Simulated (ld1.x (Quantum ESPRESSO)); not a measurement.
# A TM potential for chlorine, from input to tests

Task: generate the file, and judge it by its errors in other configurations, its logarithmic derivatives, its ghosts and its cutoff.

Method: ld1.x (Quantum ESPRESSO) 7.5, LDA (PZ), scalar-relativistic.

4 further runs of the same task are left out: 4 set aside as unsound or not needed.

## 1. Settings

Typed settings, in words:

* element: chlorine (Cl, Z = 17)
* type: norm-conserving Troullier–Martins (Kleinman–Bylander form)
* frozen core: [Ne]
* valence charge: 7
* reference configuration: 3s2 3p5
* partial waves: 3p (bound): rc 1.15 bohr; 3d channel at 0.25 Ry: rc 1.58 bohr; 3s (bound): rc 0.95 bohr
* local potential: the s channel
* core correction: Bessel-smoothed model core inside 0.60 bohr

An earlier all-electron run gives the scale for the radii.

All-electron outer shells of the reference configuration (LDA (PZ), scalar-relativistic, ld1.x):

```tsv
shell	level (eV)	outermost node (bohr)	outermost maximum (bohr)
2s	-251.73	0.12	0.36
2p	-191.63	–	0.30
3s	-20.69	0.56	1.27
3p	-8.70	0.53	1.43
```

## 2. Generating the potential

File Cl.in:

```
 &input
   title='Cl', zed=17., rel=1, dft='PZ', iswitch=3,
   config='[Ne] 3s2 3p5 3d-2',
   nld=3, rlderiv=1.75, eminld=-4.0, emaxld=5.0, deld=0.02
 /
 &inputp
   pseudotype=2, tm=.true., lloc=0,
   nlcc=.true., new_core_ps=.true., rcore=0.60,
   file_pseudopw='Cl.UPF', file_wfcaegen='ae.wfc', file_wfcncgen='nc.wfc', file_beta='beta', file_chi='chi'
 /
3
3P  2  1   5.00   0.00  1.15  1.15  0.0
3D  3  2  -2.00   0.25  1.58  1.58  0.0
3S  1  0   2.00   0.00  0.95  0.95  0.0
 &test
   configts(1)='3s2 3p5'
 /
```

On the command line:

```
$ ld1.x < Cl.in > Cl.out
```

The output, Cl.out (without the banner and most projector matrices):

```text
     Program LD1 v.7.5
     --------------------------- All-electron run ----------------------------

     Cl
     scalar relativistic calculation

     atomic number is 17.00
     dft =PZ   lsd =0 sic =0 latt =0  beta=0.20 tr2=1.0E-14
     Exchange-correlation= PZ
                           (   1   1   0   0   0   0   0)
     mesh =1157 r(mesh) = 101.16842 a.u. xmin = -7.00 dx = 0.01250
     1 Ry =  13.60569312 eV, c = 137.03599908

     n l     nl                  e(Ry)          e(Ha)          e(eV)
     1 0     1S 1( 2.00)      -201.5300      -100.7650     -2741.9553
     2 0     2S 1( 2.00)       -18.5018        -9.2509      -251.7299
     2 1     2P 1( 6.00)       -14.0849        -7.0425      -191.6350
     3 0     3S 1( 2.00)        -1.5210        -0.7605       -20.6939
     3 1     3P 1( 5.00)        -0.6398        -0.3199        -8.7053

     final scf error:  8.0E-15 reached in  30 iterations

     Etot =    -920.230930 Ry,    -460.115465 Ha,  -12520.379635 eV

     Ekin =     923.657422 Ry,     461.828711 Ha,   12566.999434 eV
     Encl =   -2197.088344 Ry,   -1098.544172 Ha,  -29892.909770 eV
     Eh   =     406.623062 Ry,     203.311531 Ha,    5532.388597 eV
     Exc  =     -53.423070 Ry,     -26.711535 Ha,    -726.857896 eV

     normalization and overlap integrals

     s(1S/1S) =  1.000000  <r> =   0.0912  <r2> =    0.0112  r(max) =   0.0596
     s(2S/2S) =  1.000000  <r> =   0.4460  <r2> =    0.2364  r(max) =   0.3649
     s(2P/2P) =  1.000000  <r> =   0.4077  <r2> =    0.2073  r(max) =   0.3025
     s(3S/3S) =  1.000000  <r> =   1.5362  <r2> =    2.7532  r(max) =   1.2735
     s(3P/3P) =  1.000000  <r> =   1.8450  <r2> =    4.1130  r(max) =   1.4252

     ------------------------ End of All-electron run ------------------------

     --------------------- Generating NC pseudopotential ---------------------

      Generating local pot.: lloc=0, matching radius rcloc =   0.9500

      Computing core charge for nlcc:

       r > 0.60 : true rho core
      Core charge pseudized with two Bessel functions
      Integrated core pseudo-charge :   7.62

      Wfc   3P  rcut= 1.152  Using Troullier-Martins method

      Wfc   3D  rcut= 1.595  Using Troullier-Martins method

     ------------------- End of pseudopotential generation -------------------

     [... the all-electron block is printed once more ...]


     Computing logarithmic derivative in   1.75165
     Computing logarithmic derivative in   1.75165
     Computing the partial wave expansion
       no projector for channel:   0
     R is outside the sphere for l=    1 j= 0.00
     R is outside the sphere for l=    2 j= 0.00

     ---------------------- Testing the pseudopotential ----------------------

     Cl
     scalar relativistic calculation

     atomic number is 17.00   valence charge is  7.00
     dft =PZ   lsd =0 sic =0 latt =0  beta=0.20 tr2=1.0E-14
     mesh =1157 r(mesh) = 101.16842 xmin = -7.00 dx = 0.01250

     n l     nl             e AE (Ry)        e PS (Ry)    De AE-PS (Ry)
     1 0     3S   1( 2.00)       -1.52098       -1.52096       -0.00002
     2 1     3P   1( 5.00)       -0.63983       -0.63982       -0.00001

     eps = 9.8E-15  iter = 19

     Etot =    -920.230930 Ry,    -460.115465 Ha,  -12520.379635 eV
     Etotps =   -53.107979 Ry,     -26.553990 Ha,    -722.570867 eV

     Ekin =      11.076032 Ry,       5.538016 Ha,     150.697091 eV
     Encl =     -57.850174 Ry,     -28.925087 Ha,    -787.091714 eV
     Ehrt =      25.281580 Ry,      12.640790 Ha,     343.973414 eV
     Ecxc =     -29.419072 Ry,     -14.709536 Ha,    -400.266866 eV
     (Ecc =     -23.061349 Ry,     -11.530674 Ha,    -313.765635 eV)
     Epseu=      -2.196345 Ry,      -1.098172 Ha,     -29.882793 eV

     ---------------------- End of pseudopotential test ----------------------
```

Wall time 1 s (1 thread, shared host). This counts the later configuration tests of the new file too.

Partial waves on a coarse radial grid (AE all-electron, PS pseudo):

| r (bohr) | 3p AE | 3p PS |
| --- | --- | --- |
| 0.079 | -0.1450 | 0.0082 |
| 0.158 | -0.3071 | 0.0319 |
| 0.237 | -0.3643 | 0.0692 |
| 0.316 | -0.3269 | 0.1168 |
| 0.395 | -0.2285 | 0.1710 |
| 0.474 | -0.0985 | 0.2286 |
| 0.553 | 0.0421 | 0.2875 |
| 0.632 | 0.1798 | 0.3469 |
| 0.711 | 0.3067 | 0.4075 |
| 0.790 | 0.4184 | 0.4700 |
| 0.869 | 0.5134 | 0.5340 |
| 0.948 | 0.5915 | 0.5969 |
| 1.027 | 0.6534 | 0.6541 |
| 1.106 | 0.7005 | 0.7005 |
| 1.185 | 0.7343 | 0.7343 |
| 1.264 | 0.7565 | 0.7565 |
| 1.343 | 0.7688 | 0.7688 |
| 1.422 | 0.7727 | 0.7727 |
| 1.501 | 0.7697 | 0.7697 |
| 1.580 | 0.7610 | 0.7610 |
| 1.659 | 0.7478 | 0.7478 |
| 1.738 | 0.7311 | 0.7311 |
| 1.817 | 0.7115 | 0.7115 |
| 1.896 | 0.6899 | 0.6899 |
| 1.975 | 0.6668 | 0.6668 |
| 2.054 | 0.6427 | 0.6427 |

[end of part 1 of 2]
